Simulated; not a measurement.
# ZrCu2S2: from the start to rest, part 2 of 2

Wanted: the geometry at rest of ZrCu2S2 (a known structure type filled with other elements, at an estimated volume), relaxing cell and atoms at 5 GPa, and its electronic structure there.

DFT, PBE, no spin polarisation, plane waves, PAW. Relaxing cell and atoms at 5 GPa. The steps go on from the part before.

**3. The output, continued**

Output, continued:

```text
SCF iter   6: F=-19240.797543 eV  HF=-19240.797543 eV  |F-HF|=8.55e-8  |Δ(HF+E_count)|=   1.67e-7  Δρ=1.81e-5  dr2=1.16e-7  ethr=8.06e-10  ⟨swp⟩=10.9  Hψ=12818  notcnv=0
SCF 5 converged in 6 iterations: F = -19240.797543 eV  dr2 = 1.16e-7
  Residual-converged pass: ⟨swp⟩=1.0  Hψ=1681  notcnv=0  max |occ|·‖R‖ = 7.0e-9 eV (tolerance 1.0e-8 eV)  dr2=1.16e-7  dr2_onsite=4.23e-8  max |Δocc| = 8.5e-12
relax step   5: F+E_penalty+E_count = -19240.79754327 eV  Δ(F+E_penalty+E_count) = +2.152e-2 eV  max|allowed force component| = 1.204e-2 eV/Å  Δτ_max = 0.0096 Å  P = +6.037 GPa  Ω = 71.698 Å³  energy of the carried Pulay correction = +2.848e-3 eV  (6 SCF iters, dr2 threshold 5.00e-7 eV, rejected (line search))
Crystal: 5 atoms, lattice volume = 72.210 Å³
iter 1 solved again at ethr=9.48e-6 eV; its pass at ethr=3.10e-3 eV (dr2=5.88e-3 eV) is discarded
SCF iter   1: F=—  HF=-19240.815955 eV  |F-HF|=—  |Δ(HF+E_count)|=         —  Δρ=2.08e-3  dr2=5.62e-3  ethr=9.48e-6  ⟨swp⟩=2.8  Hψ=7079  notcnv=0
preconditioner: auto → Resta (q_TF=auto, 2.660 Å⁻¹)  ε∞=8.1  [insulator: Δε(μ)=0.133 eV  Ē_g=10.909 eV  σ=0.013 eV  W_gap=0.88  n_scr=24 (ndim 8)  ℏωp=29.0 eV  f_vac=0.000  D(μ)=0.39/eV (n_scr^D=0)  ε∞_Penn≈8.1]
SCF iter   2: F=—  HF=-19240.815339 eV  |F-HF|=—  |Δ(HF+E_count)|=   6.16e-4  Δρ=4.89e-4  dr2=9.09e-4  ethr=9.06e-6  ⟨swp⟩=2.1  Hψ=1905  notcnv=0
SCF iter   3: F=—  HF=-19240.815198 eV  |F-HF|=—  |Δ(HF+E_count)|=   1.41e-4  Δρ=3.20e-4  dr2=1.48e-4  ethr=1.47e-6  ⟨swp⟩=2.0  Hψ=2062  notcnv=0
SCF iter   4: F=—  HF=-19240.815177 eV  |F-HF|=—  |Δ(HF+E_count)|=   2.09e-5  Δρ=1.05e-4  dr2=4.85e-6  ethr=2.38e-7  ⟨swp⟩=2.1  Hψ=1922  notcnv=0
SCF iter   5: F=—  HF=-19240.815185 eV  |F-HF|=—  |Δ(HF+E_count)|=   8.19e-6  Δρ=1.85e-5  dr2=5.60e-7  ethr=7.82e-9  ⟨swp⟩=2.0  Hψ=2278  notcnv=0
SCF iter   6: F=—  HF=-19240.815185 eV  |F-HF|=—  |Δ(HF+E_count)|=   5.82e-8  Δρ=3.96e-6  dr2=1.20e-8  ethr=9.04e-10  ⟨swp⟩=2.0  Hψ=2237  notcnv=0
SCF iter   7: F=—  HF=-19240.815185 eV  |F-HF|=—  |Δ(HF+E_count)|=   4.23e-9  Δρ=1.41e-6  dr2=2.56e-9  ethr=1.94e-11  ⟨swp⟩=2.0  Hψ=2524  notcnv=0
SCF iter   8: F=—  HF=-19240.815185 eV  |F-HF|=—  |Δ(HF+E_count)|=  1.02e-10  Δρ=3.13e-7  dr2=7.45e-11  ethr=4.13e-12  ⟨swp⟩=2.0  Hψ=2466  notcnv=0
SCF iter   9: F=-19240.815185 eV  HF=-19240.815185 eV  |F-HF|=3.64e-12  |Δ(HF+E_count)|=  1.09e-11  Δρ=8.02e-8  dr2=3.91e-12  ethr=1.00e-12  ⟨swp⟩=6.0  Hψ=7408  notcnv=0
SCF 6 converged in 9 iterations: F = -19240.815185 eV  dr2 = 3.91e-12
relax step   6: F+E_penalty+E_count = -19240.81518503 eV  Δ(F+E_penalty+E_count) = +3.878e-3 eV  max|allowed force component| = 2.373e-2 eV/Å  Δτ_max = 0.0089 Å  P = +4.919 GPa  Ω = 72.210 Å³  energy of the carried Pulay correction = +2.623e-3 eV  (9 SCF iters, accepted)
Crystal: 5 atoms, lattice volume = 72.176 Å³
iter 1 solved again at ethr=1.81e-7 eV; its pass at ethr=3.10e-3 eV (dr2=1.12e-4 eV) is discarded
SCF iter   1: F=—  HF=-19240.814208 eV  |F-HF|=—  |Δ(HF+E_count)|=         —  Δρ=2.62e-4  dr2=1.10e-4  ethr=1.81e-7  ⟨swp⟩=2.0  Hψ=6723  notcnv=0
preconditioner: auto → Resta (q_TF=auto, 2.660 Å⁻¹)  ε∞=8.1  [insulator: Δε(μ)=0.143 eV  Ē_g=10.892 eV  σ=0.013 eV  W_gap=0.89  n_scr=24 (ndim 8)  ℏωp=29.0 eV  f_vac=0.000  D(μ)=0.40/eV (n_scr^D=2)  ε∞_Penn≈8.1]
SCF iter   2: F=—  HF=-19240.814199 eV  |F-HF|=—  |Δ(HF+E_count)|=   8.20e-6  Δρ=7.35e-5  dr2=2.06e-5  ethr=1.77e-7  ⟨swp⟩=1.2  Hψ=1538  notcnv=0
SCF iter   3: F=—  HF=-19240.814202 eV  |F-HF|=—  |Δ(HF+E_count)|=   2.77e-6  Δρ=6.27e-5  dr2=3.48e-6  ethr=3.32e-8  ⟨swp⟩=2.0  Hψ=2115  notcnv=0
SCF iter   4: F=—  HF=-19240.814202 eV  |F-HF|=—  |Δ(HF+E_count)|=   5.60e-7  Δρ=1.62e-5  dr2=1.16e-7  ethr=5.62e-9  ⟨swp⟩=2.0  Hψ=2013  notcnv=0
iter 5 did not close the SCF: its close was put off for the readings that it lacked (scf_convergence_deferred on its scf_iter line)
SCF iter   5: F=-19240.814202 eV  HF=-19240.814202 eV  |F-HF|=9.19e-9  |Δ(HF+E_count)|=   1.62e-8  Δρ=6.07e-6  dr2=2.68e-8  ethr=1.87e-10  ⟨swp⟩=2.0  Hψ=2278  notcnv=0
SCF iter   6: F=-19240.814202 eV  HF=-19240.814202 eV  |F-HF|=3.13e-10  |Δ(HF+E_count)|=   6.81e-9  Δρ=1.30e-6  dr2=1.06e-9  ethr=4.33e-11  ⟨swp⟩=6.3  Hψ=9853  notcnv=0
SCF 7 converged in 6 iterations: F = -19240.814202 eV  dr2 = 1.06e-9
relax step   7: F+E_penalty+E_count = -19240.81420158 eV  Δ(F+E_penalty+E_count) = +9.834e-4 eV  max|allowed force component| = 9.298e-4 eV/Å  Δτ_max = 0.0014 Å  P = +4.991 GPa  Ω = 72.176 Å³  energy of the carried Pulay correction = +2.638e-3 eV  (6 SCF iters, dr2 threshold 3.86e-8 eV, accepted)
Basis set: ecut = 420 eV, 1401 PW (Γ), exchange–correlation on 48×48×96 points (8 copies of the dense FFT grid, shifted against one another)
Initial wavefunctions: pseudopotential atomic-orbital guess (no wavefunctions were taken with the density)
iter 1 solved again at ethr=1.05e-7 eV; its pass at ethr=3.10e-3 eV (dr2=6.53e-5 eV) is discarded
SCF iter   1: F=—  HF=-19240.810159 eV  |F-HF|=—  |Δ(HF+E_count)|=         —  Δρ=7.39e-4  dr2=1.60e-5  ethr=1.05e-7  ⟨swp⟩=3.1  Hψ=9640  notcnv=0
preconditioner: auto → Resta (q_TF=auto, 2.660 Å⁻¹)  ε∞=8.1  [insulator: Δε(μ)=0.141 eV  Ē_g=10.895 eV  σ=0.013 eV  W_gap=0.89  n_scr=24 (ndim 8)  ℏωp=29.0 eV  f_vac=0.000  D(μ)=0.40/eV (n_scr^D=2)  ε∞_Penn≈8.1]
SCF iter   2: F=—  HF=-19240.811072 eV  |F-HF|=—  |Δ(HF+E_count)|=   9.13e-4  Δρ=4.47e-4  dr2=2.92e-5  ethr=2.59e-8  ⟨swp⟩=2.0  Hψ=2738  notcnv=0
SCF iter   3: F=—  HF=-19240.811365 eV  |F-HF|=—  |Δ(HF+E_count)|=   2.92e-4  Δρ=1.12e-4  dr2=4.01e-7  ethr=2.59e-8  ⟨swp⟩=2.0  Hψ=2048  notcnv=0
SCF iter   4: F=—  HF=-19240.811391 eV  |F-HF|=—  |Δ(HF+E_count)|=   2.61e-5  Δρ=7.29e-6  dr2=5.89e-9  ethr=6.48e-10  ⟨swp⟩=2.0  Hψ=2762  notcnv=0
SCF iter   5: F=—  HF=-19240.811391 eV  |F-HF|=—  |Δ(HF+E_count)|=   1.39e-7  Δρ=3.27e-6  dr2=3.41e-9  ethr=9.51e-12  ⟨swp⟩=2.2  Hψ=2769  notcnv=0
SCF iter   6: F=—  HF=-19240.811391 eV  |F-HF|=—  |Δ(HF+E_count)|=   3.23e-9  Δρ=4.54e-7  dr2=9.72e-11  ethr=5.50e-12  ⟨swp⟩=2.2  Hψ=2674  notcnv=0
SCF iter   7: F=-19240.811391 eV  HF=-19240.811391 eV  |F-HF|=7.28e-12  |Δ(HF+E_count)|=  3.64e-11  Δρ=5.74e-8  dr2=2.95e-12  ethr=1.00e-12  ⟨swp⟩=5.1  Hψ=6468  notcnv=0
SCF 8 converged in 7 iterations: F = -19240.811391 eV  dr2 = 2.95e-12
relax step   8: F+E_penalty+E_count = -19240.81139080 eV  Δ(F+E_penalty+E_count) = +2.811e-3 eV  max|allowed force component| = 7.721e-4 eV/Å  Δτ_max = 0.0000 Å  P = +4.999 GPa  Ω = 72.176 Å³  stress off target by 2.68e-2 GPa  SCF on the basis re-selected at this cell (its energy is not comparable with the rows above)  (7 SCF iters)
basis re-selected at this cell: Δ(F+E_penalty+E_count) = +2.811e-3 eV, ΔP = +0.009 GPa vs the last step (what re-selecting the basis moved, of the pressure what is left beyond the Pulay correction that the steps carried, after the strain that the cell walked since its last selection, with what the two solves' SCF thresholds leave and, on support functions, any second-order correction that the steps lacked; it is no measure of the basis error at this ecutwfc). The dense FFT grid was sized anew with the basis: this SCF ran on 24×24×48 points, the steps before it on 25×25×45, so part of this shift can come from that change (see relax.cell in the input reference). This SCF's stress stands 2.68e-2 GPa from its target on what of the cell is left free (relax.cell.stress_tol is 5.00e-2 GPa) and its largest allowed force component is 7.72e-4 eV/Å (relax.f_tol is 1.00e-2 eV/Å): within both
SCF converged after 7 iterations
Free energy (F): -19240.811391 eV
Harris-Foulkes:  -19240.811391 eV  (|F-HF|=7.28e-12)
Internal energy: -19240.811122 eV  (E = F + TS)
E sigma→0 (E₀):  -19240.811256 eV
Entropy (-TS):   -0.000269 eV (-0.054 meV/atom)
Fermi energy:    15.565522 eV
--- Per-component energies (eV) ---
  E_band       = -810.613717
  E_kinetic    = 1154.437305
  E_local      = -12452.731932  (includes V_loc(G=0)·N_el)
  E_nonlocal   = 929.858148
  E_hartree    = 5586.288647
  E_xc         = -537.529215
  E_vxc        = -600.717823  (∫ρ·V_xc dr)
  E_paw        = -7491.390076  (= ΣΔE_a)
  E_vpaw       = -1014.037465  (= ΣTr[D̂ρ^β])
  E_aug_tail   = 0.000669  (compensation charges beyond the density's cutoff)
  E_ewald      = -6429.744668
  E_smearing   = -0.000269  (= −TS)
  E_closure    = 0.000000  (closes the sum)
  Σ components = -19240.811391   (vs F -19240.811391, Δ=0.00e0)
--- Forces (eV/Å), atoms counted from 1 ---
  atom   1  Zr     0.00000000     0.00000000     0.00000000
  atom   2  S      0.00000000     0.00000000    -0.00077213
  atom   3  S      0.00000000     0.00000000     0.00077213
  atom   4  Cu     0.00000000     0.00000000    -0.00000000
  atom   5  Cu     0.00000000     0.00000000     0.00000000
  max |Σ_I F_I| component: 3.16e-30 eV/Å
--- Stress (GPa, compression-positive) ---
        4.985725       0.000000       0.000000
        0.000000       4.985725       0.000000
        0.000000       0.000000       5.026773
  P = ⅓ Tr σ = 4.9994 GPa (49.994 kbar)
--- Band table (eV; the first three rows and the last of 40) ---
  k-point 0: bands = ["-97.8858", "-97.8617", "-55.3603", "-55.3603", "-55.2485", "-55.2485", "-55.2148", "-55.1915", "-34.3762", "-12.5341", "-12.2446", "-12.2446", "-0.6879", "0.9703", "6.0615", "9.5731", "10.2235", "10.2235", "10.3909", "10.6919", "11.3316", "11.3316", "12.1922", "12.6979", "12.6979", "12.9357", "13.0251", "13.0381", "13.5209", "13.5209", "13.5285", "15.4573", "15.9229", "17.2055", "18.2756", "18.2756", "19.0619", "19.8825"]
  k-point 1: bands = ["-97.8858", "-97.8617", "-55.3603", "-55.3603", "-55.2485", "-55.2485", "-55.2148", "-55.1915", "-34.3762", "-12.5342", "-12.2446", "-12.2446", "-0.6400", "0.8723", "6.2593", "9.4677", "10.2048", "10.2048", "10.3910", "10.6403", "11.3625", "11.3625", "12.1316", "12.6417", "12.7133", "12.7133", "12.9451", "13.1015", "13.4891", "13.4891", "13.5285", "15.8380", "16.0943", "17.2041", "18.3579", "18.3579", "19.0354", "19.8305"]
  k-point 2: bands = ["-97.8858", "-97.8617", "-55.3604", "-55.3604", "-55.2485", "-55.2485", "-55.2148", "-55.1915", "-34.3762", "-12.5346", "-12.2446", "-12.2446", "-0.5091", "0.6367", "6.7929", "9.0999", "10.1658", "10.1658", "10.3913", "10.5065", "11.4288", "11.4288", "12.0240", "12.0913", "12.7571", "12.7571", "12.9495", "13.2630", "13.4087", "13.4087", "13.5285", "16.0623", "16.8132", "17.2010", "18.5933", "18.5933", "18.9681", "19.7092"]
  k-point 39: bands = ["-97.8742", "-97.8730", "-55.3726", "-55.3671", "-55.2446", "-55.2390", "-55.2035", "-55.2024", "-34.3263", "-12.5356", "-12.5306", "-12.4340", "0.6825", "1.8122", "7.8077", "8.0598", "8.4735", "9.0426", "9.3998", "10.6266", "10.7581", "10.8470", "11.3786", "11.6297", "12.1944", "12.6112", "12.6389", "12.7743", "13.0568", "13.0601", "15.2028", "16.8798", "16.9641", "17.0961", "18.3354", "18.3591", "19.3918", "20.3027"]
--- Relaxed structure (7 steps of the walk, 6 accepted, 1 SCFs on fresh bases) ---
  F+E_penalty+E_count = -19240.81139080 eV   max|allowed force component| = 7.721e-4 eV/Å   (the final SCF, on the basis selected at the relaxed cell)
  cell:  # Å, volume = 72.1764 Å³
    - [0.0, 3.3779480258785584, 0.0]
    - [3.3779480258785584, 0.0, 0.0]
    - [1.6889740129392792, 1.6889740129392792, -6.325415895151928]
  atoms:
    - { symbol: Zr, position: [4.677907842260765e-19, 4.677907842260775e-19, -9.355815684521534e-19] }
    - { symbol: S, position: [0.3911802863028735, 0.3911802863028735, 0.21763942739425327] }
    - { symbol: S, position: [0.6088197136971265, 0.6088197136971265, 0.7823605726057469] }
    - { symbol: Cu, position: [0.75, 0.25, 0.5] }
    - { symbol: Cu, position: [0.25, 0.75, 0.5] }
--- Löwdin populations: 5 sites ---
  site symbol       q [e]
     0     Zr     11.6793
     1      S      6.3830
     2      S      6.3830
     3     Cu     18.5041
     4     Cu     18.5041
  spilling = 0.008818 (of n_electrons = 62.000000)
--- Bader charges: 5 sites ---
  site symbol  charge [e]  shift [e]
     0     Zr      1.5742     0.0007
     1      S     -1.0730     0.0035
     2      S     -1.0729     0.0035
     3     Cu      0.2859     0.0032
     4     Cu      0.2859     0.0032
  estimated error of the sums over rays = 4.6e-4 e
```

Wall time 40 s (2 threads of Arm Neoverse V2, shared host); peak memory 0.45 GiB.

Step by step:

| step | energy from step 1 (eV/cell) | largest force component (eV/Å) | pressure (GPa) | volume (Å³) |
| --- | --- | --- | --- | --- |
| 1 | 0.0000 | 3.6086 | 3.91 | 78.44 |
| 2 | -0.7867 | 1.6233 | 8.06 | 71.81 |
| 3 | -1.3219 | 0.1704 | 7.94 | 70.54 |
| 4 | -1.4905 | 0.0871 | 4.55 | 72.37 |
| 5x | -1.4690 | 0.0120 | 6.04 | 71.70 |
| 6 | -1.4866 | 0.0237 | 4.92 | 72.21 |
| 7 | -1.4857 | 0.0009 | 4.99 | 72.18 |
| 8 | -1.4829 | 0.0008 | 5.00 | 72.18 |

Step 1 is the start. Step 8 repeats the geometry before on a plane-wave basis chosen anew for that cell, so the energy can jump there without any move; the table keeps such jumps. 1 step was tried and not accepted (marked x).

| input's cell | before | after | change |
| --- | --- | --- | --- |
| a (Å) | 3.636 | 3.378 | -7.1 % |
| b (Å) | 3.636 | 3.378 | -7.1 % |
| c (Å) | 6.466 | 6.761 | +4.6 % |
| α (°) | 73.67 | 75.53 | +1.86° |
| β (°) | 73.67 | 75.53 | +1.86° |
| volume (Å³/atom) | 15.69 | 14.44 | -8.0 % |

The largest move, 0.38 Å, apart from the change of the cell, is shared by several atoms, S3 among them.

At a target of 5 GPa the walk lowers the enthalpy E + PV, so the energy alone may rise.

**4. Total and projected density of states**

States per cell by energy window, from dos.tsv and pdos.tsv (tetrahedra; eV from the Fermi level):

| from | to | total | Cu s | Cu d | S p | Zr d |
| --- | --- | --- | --- | --- | --- | --- |
| -4.5 | -4.0 | 3.73 | 0.04 | 2.97 | 0.50 | 0.11 |
| -4.0 | -3.5 | 2.08 | 0.02 | 1.75 | 0.20 | 0.05 |
| -3.5 | -3.0 | 4.52 | 0.03 | 3.99 | 0.24 | 0.18 |
| -3.0 | -2.5 | 4.53 | 0.05 | 3.55 | 0.54 | 0.27 |
| -2.5 | -2.0 | 3.05 | 0.05 | 1.89 | 0.77 | 0.27 |
| -2.0 | -1.5 | 0.64 | 0.01 | 0.25 | 0.28 | 0.08 |
| -1.5 | -1.0 | 0.56 | 0.02 | 0.09 | 0.09 | 0.32 |
| -1.0 | -0.5 | 0.81 | 0.03 | 0.10 | 0.11 | 0.48 |
| -0.5 | 0.0 | 0.51 | 0.03 | 0.06 | 0.04 | 0.29 |
| 0.0 | 0.5 | 0.46 | 0.06 | 0.03 | 0.04 | 0.24 |
| 0.5 | 1.0 | 1.86 | 0.27 | 0.09 | 0.19 | 0.99 |
| 1.0 | 1.5 | 1.54 | 0.22 | 0.04 | 0.16 | 0.87 |
| 1.5 | 2.0 | 1.73 | 0.27 | 0.05 | 0.18 | 0.94 |

**5. How the electrons are shared**

Gathered by element (positive charge: electrons given up): Löwdin charges also hold the electrons that the projection spills.

| element | atoms | Bader charge (e) | Bader volume (Å³) | Löwdin charge (e) |
| --- | --- | --- | --- | --- |
| Zr | 1 | +1.57 | 14.4 | +0.32 |
| S | 2 | -1.07 | 17.7 | -0.38 |
| Cu | 2 | +0.29 | 11.2 | +0.50 |

Löwdin charges rest on a small set of atomic orbitals that misses 0.9 % of the electrons, so they need not add up to the cell's charge and can differ from Bader's even in sign.

**6. Real-space fields**

Maps in the plane spanned by a and b at height 0.500 along c (axes of the input's cell), one cell: a runs left to right (10 points from zero), b bottom to top (10 points), 90° apart. Near the nuclei they are pseudo-fields.

Valence density. Ten steps from '0' (0.17 e/Å³) to '9' (40.50 e/Å³), finer at the low end (step k begins (100^(k/10) - 1)/99 of the way up):
```
1366310000
1699610000
1699610000
1366310000
0111101111
1000013663
1000016996
1000016996
1000013663
0111101111
```

ELF. Ten even steps from '0' (0.17) to '9' (0.80):
```
0022000000
0299200000
0299200000
0022000000
0000000000
0000000220
0000002992
0000002992
0000000220
0000000000
```

Atoms within 0.2 Å of the plane, in fractions of a and b: Cu at (0.75, 0.25), Cu at (0.25, 0.75).

Along short contacts, where the density is least:

| contact | length (Å) | minimum at (fraction) | density (e/Å³) | ELF |
| --- | --- | --- | --- | --- |
| Cu4–Cu5 | 2.389 | 0.50 | 0.339 | 0.20 |
| S2–Cu4 | 2.458 | 0.53 | 0.372 | 0.25 |
| S2–S3 | 2.753 | 0.50 | 0.253 | 0.16 |

```
fraction  Cu4–Cu5  S2–Cu4  S2–S3
     0.2      9.6    1.05   1.07
     0.3     1.79   0.961  0.764
     0.4    0.484    0.59  0.374
     0.5    0.339   0.384  0.253
     0.6    0.484   0.438  0.374
     0.7     1.79    1.56  0.764
     0.8      9.6    8.73   1.07
```

(Smooth valence density in e/Å³ at fractions of each contact.)

**7. Outcome**

The summary covers parts 1 to 2.

| quantity | value |
| --- | --- |
| moves | 5 |
| largest move | 0.38 Å (S) |
| space group (0.01 Å), before / after | I4/mmm / I4/mmm |
| cell | a = 3.378 Å, b = 3.378 Å, c = 6.761 Å, α = 75.53°, β = 75.53°, γ = 90.00° |
| volume | 14.44 Å³/atom (-8.0 %) |
| pressure at the end | 5.00 GPa |
| character | metal |
| density of states, mean within 0.25 eV of the Fermi level | 0.45 per eV per cell |
| Bader charges | Zr +1.57, S -1.07, Cu +0.29 e |

**Reading.** The volume shrank by 8.0 %, and the largest move of an atom is 0.38 Å apart from the change of the cell. The shape changed more than that tells: the edges moved by -7, -7, +5 %. The run held to 16 symmetry operations, so a lower structure without them is not ruled out. It is a metal; within 0.25 eV of the Fermi level the density of states averages 0.45 per eV per cell, mostly Zr d (53 %). Zr loses most charge (+1.57 e on average) and S gains most (-1.07 e).
